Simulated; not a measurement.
# CH3BF2: the cost of one run

Computed with an electronic-structure code, Gaussian basis. Level: PBE0-D4/def2-TZVP structures, single points in def2-TZVPP, no counterpoise correction.

Levels: SPW92, PBE-D4, BLYP-D4, r2SCAN-D4, B97M-V, PBE0-D4, B3LYP-D4, r2SCAN0-D4, BHLYP-D4, CAM-B3LYP-D4, wB97X-V, wB97M-V, B2PLYP, PBE-QIDH, RPA on PBE, Hartree-Fock, MP2, CCSD, CCSD(T).

Cores are frozen in the correlated methods. Filled d shells of the heavier atoms are correlated. B3LYP uses VWN-RPA correlation. B2PLYP carries no dispersion term here.

94 further runs of the same task are left out: 94 set aside as unsound or not needed. Runs told in other sessions of the task aren't counted.

**1. The system as given**

The complex: 9 atoms, charge 0, spin multiplicity 1.

Atoms are counted from 1 here; the program's logs count them from 0.

Bond lengths: B1–C2 1.553 Å, B1–F3 1.322 Å, B1–F4 1.329 Å, C2–H7 1.091 Å, C2–H8 1.090 Å, C2–H9 1.096 Å, H5–Br6 1.422 Å. Angles: C2–B1–F3 122.4°, C2–B1–F4 122.1°, F3–B1–F4 115.4°, B1–C2–H7 111.6°, B1–C2–H8 112.1°, B1–C2–H9 108.9°, H7–C2–H8 109.6°, H7–C2–H9 107.0°, H8–C2–H9 107.4°.

Geometry (Å):

| atom | x (Å) | y (Å) | z (Å) |
| --- | --- | --- | --- |
| B1 | -0.5395 | 0.4102 | -0.5208 |
| C2 | 0.9828 | 0.2139 | -0.7581 |
| F3 | -1.4542 | -0.1775 | -1.2724 |
| F4 | -1.0093 | 1.2233 | 0.4190 |
| H5 | -1.3344 | -0.4701 | 2.4249 |
| Br6 | -0.7352 | -1.7434 | 2.2212 |
| H7 | 1.2050 | -0.7855 | -1.1345 |
| H8 | 1.5668 | 0.4037 | 0.1426 |
| H9 | 1.3178 | 0.9253 | -1.5220 |

Its parts: CH3BF2 holds atoms 1, 2, 3, 4, 7, 8, 9; HBr holds atoms 5, 6. Each part counts its atoms afresh in its own runs.

**2. Relaxing CH3BF2 alone**

relax-a/in.yaml

```yaml
crystal:
  periodic: [false, false, false]
  atoms:
    - {symbol: B, position_ang: [-0.539466, 0.410224, -0.520798]}
    - {symbol: C, position_ang: [0.982824, 0.213899, -0.758147]}
    - {symbol: F, position_ang: [-1.454185, -0.177547, -1.272435]}
    - {symbol: F, position_ang: [-1.009289, 1.223313, 0.419047]}
    - {symbol: H, position_ang: [1.204973, -0.785487, -1.134451]}
    - {symbol: H, position_ang: [1.566794, 0.403738, 0.142633]}
    - {symbol: H, position_ang: [1.317774, 0.925294, -1.521992]}
basis:
  gaussian: {orbitals: def2-TZVP}
hamiltonian: {xc: pbe0, dispersion: d4}
relax: {f_tol: 0.005, max_steps: 200}
```

On the command line:

```sh
$ dft run in.yaml --threads 8 --pin off --events-out ev --progress --plain --max-ram 19148MiB
```

**Question.** How long does this run take on 8 threads of AMD EPYC 7R43, shared host?

About 4 s.
